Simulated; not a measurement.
**LiFeP (P4/nmm): equation of state**

The task here is to estimate one member of a computed series from the others.

Method: DFT PBE, scalar-relativistic, plane waves, PAW.

## Starting point

It takes space group P4/nmm (No. 129, tetragonal). Conventional cell: a = 3.688 Å, b = 3.688 Å, c = 5.865 Å, α = 90.00°, β = 90.00°, γ = 90.00°. Around Li (site symmetry 4mm) lie 5 P at 2.62 to 2.73 Å and 4 Fe at 2.74 Å. Around Fe (site symmetry -4m2) lie 4 P at 2.21 Å. Around P (site symmetry 4mm) lie 4 Fe at 2.21 Å and 5 Li at 2.62 to 2.73 Å.

Structure file:

```cif
data_structure
_symmetry_space_group_name_H-M 'P 1'
_symmetry_Int_Tables_number 1
_cell_length_a 3.6882
_cell_length_b 3.6882
_cell_length_c 5.8649
_cell_angle_alpha 90.000
_cell_angle_beta 90.000
_cell_angle_gamma 90.000
_cell_volume 79.78
loop_
_atom_site_label
_atom_site_type_symbol
_atom_site_fract_x
_atom_site_fract_y
_atom_site_fract_z
_atom_site_occupancy
Li1 Li 0.00000 0.50000 0.65382 1
Li2 Li 0.50000 0.00000 0.34618 1
Fe1 Fe 0.00000 0.00000 0.00000 1
Fe2 Fe 0.50000 0.50000 0.00000 1
P1 P 0.50000 0.00000 0.79233 1
P2 P 0.00000 0.50000 0.20767 1
```

This cell comes from an earlier session at PBE: 13.297 Å³/atom at 0.00 GPa, on a 12×12×8 mesh.

Volume factors to run: 0.980, 1.020, 0.960, 1.040.

Set-up of the first run:

The input, input.yaml:

```yaml
crystal:
  lattice:
    - [3.663485148, 0.0, 0.0]
    - [0.0, 3.663485148, 0.0]
    - [0.0, 0.0, 5.8255059554]
  atoms:
    - { symbol: Li, position: [0.0, 0.5, 0.6538169869] }
    - { symbol: Li, position: [0.5, 0.0, 0.3461830131] }
    - { symbol: Fe, position: [0.0, 0.0, 0.0] }
    - { symbol: Fe, position: [0.5, 0.5, 0.0] }
    - { symbol: P, position: [0.5, 0.0, 0.7923282757] }
    - { symbol: P, position: [0.0, 0.5, 0.2076717243] }
basis:
  ecutwfc: 420
  ecutrho_ratio: 4
kpoints:
  mp_grid: { grid: [12, 12, 8] }
hamiltonian:
  xc: pbe
scf:
  occupations: { method: gaussian, width: 0.05 }
output:
  forces: true
  stress: true
  eigenvalues: true
relax:
  f_tol: 0.01
  max_steps: 40
  cell: { stress_tol: 0.1, fix: [volume] }
```

Run with:

```sh
$ dft run input.yaml --threads 4 --pin off --max-ram 10240MiB --backend cpu --events-out ev --progress --plain --runs-dir out
```

Steps of the session up to this table: Volume × 0.980; At 1.020 of the relaxed volume; Volume × 0.960; Volume × 1.040.

One of the session's tables, all rows but one given; the rest of the session is left out.

It belongs to the step «The fit». 

```
volume (Å³/atom)  energy (meV/atom)  pressure (GPa)
          12.765               5.60            3.55
          13.031               1.34            1.68
          13.297               0.00            0.00
          13.563                  ?               ?
          13.829               4.69           -2.67
```

Estimate the missing values for volume (Å³/atom) = 13.563.

Worked estimate for «energy (meV/atom)». A straight line through the neighbours (13.297, 0.00) and (13.829, 4.69) gives 0.00 + (4.69 − 0.00) × (13.563 − 13.297) / (13.829 − 13.297) = 2.35; a parabola fitted to 3 rows on both sides gives 1.12.

As computed: energy (meV/atom): 1.24; pressure (GPa): -1.44. In «energy (meV/atom)» the line misses by +1.11 and the parabola by -0.12.

Wall time of the runs with 6 atoms in the input, where recorded: PBE fixed-volume relaxation (4 runs), 17 to 20 s each; PBE single point, 33 s. They ran on 4 threads of Arm Neoverse V2. The times give a sense of scale, and aren't a controlled comparison. The hosts were shared, so the times are rough. The program was a development build.
